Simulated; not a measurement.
# V5Si3: the cost of one run

Method: DFT PBE, scalar-relativistic, plane waves, PAW.

### Step 1. Starting point

The structure is tetragonal, space group I4/mcm (No. 140). The conventional cell has a = 9.429 Å, b = 9.429 Å, c = 4.756 Å, α = 90.00°, β = 90.00°, γ = 90.00°. V (site symmetry m) is surrounded by 6 Si at 2.47 to 2.74 Å and 3 V at 2.71 to 2.76 Å. V (site symmetry -42m) has 2 V at 2.38 Å and 4 Si at 2.56 Å as nearest neighbours. Si (site symmetry 422) has 2 Si at 2.38 Å and 8 V at 2.51 Å as nearest neighbours. Si (site symmetry m2m) has 10 V at 2.47 to 2.74 Å as nearest neighbours.

Coordinates:

```xyz
16
Lattice="-4.7145 4.7145 2.3780 4.7145 -4.7145 2.3780 4.7145 4.7145 -2.3780" Properties=species:S:1:pos:R:3 pbc="T T T"
V     0.6977    2.1027    0.0000
V     7.3263    0.6977    0.0000
V     4.0168    2.6118    2.3780
V    -2.6118    4.0168    2.3780
V     5.4122    2.6118    0.0000
V     2.6118    4.0168    0.0000
V    -0.6977    2.1027    2.3780
V     2.1027    0.6977    2.3780
V     0.0000    4.7145    1.1890
V     4.7145    0.0000    1.1890
Si    0.0000    0.0000    1.1890
Si    0.0000    0.0000    3.5670
Si    1.6029    6.3174    0.0000
Si    3.1116    1.6029    0.0000
Si    3.1116   -1.6029    2.3780
Si    1.6029    3.1116    2.3780
```

The structure rests on an entry of the Crystallography Open Database; cell or positions may have been set otherwise for this series.

### Step 2. Relaxing cell and atoms: V5Si3, no spin

Input file input.yaml:

```yaml
crystal:
  lattice:
    - [-4.7145, 4.7145, 2.378]
    - [4.7145, -4.7145, 2.378]
    - [4.7145, 4.7145, -2.378]
  atoms:
    - { symbol: V, position: [0.223, 0.074, 0.297] }
    - { symbol: V, position: [0.074, 0.777, 0.851] }
    - { symbol: V, position: [0.777, 0.926, 0.703] }
    - { symbol: V, position: [0.926, 0.223, 0.149] }
    - { symbol: V, position: [0.277, 0.574, 0.851] }
    - { symbol: V, position: [0.426, 0.277, 0.703] }
    - { symbol: V, position: [0.723, 0.426, 0.149] }
    - { symbol: V, position: [0.574, 0.723, 0.297] }
    - { symbol: V, position: [0.75, 0.25, 0.5] }
    - { symbol: V, position: [0.25, 0.75, 0.5] }
    - { symbol: Si, position: [0.25, 0.25, 0.0] }
    - { symbol: Si, position: [0.75, 0.75, 0.0] }
    - { symbol: Si, position: [0.67, 0.17, 0.84] }
    - { symbol: Si, position: [0.17, 0.33, 0.5] }
    - { symbol: Si, position: [0.33, 0.83, 0.16] }
    - { symbol: Si, position: [0.83, 0.67, 0.5] }
scf:
  occupations: { method: methfessel_paxton, width: 0.1 }
output:
  forces: true
  stress: true
  eigenvalues: true
  write_density: true
  write_potential: true
  elf: true
  volumetric_format: npy
kpoints:
  mp_grid: { grid: [8, 8, 8] }
hamiltonian:
  xc: pbe
relax:
  f_tol: 0.01
  adjacent_minimum: "off"
  cell: { stress_tol: 0.05 }
```

Started as:

```console
$ dft run input.yaml --threads 4 --pin off --max-ram 10240MiB --backend cpu --events-out ev --progress --plain --runs-dir out
```

What time and memory should one allow on 4 threads of AMD EPYC 7R43 (Zen 3), shared host?

About 2 min, with a peak of 1.4 GiB.
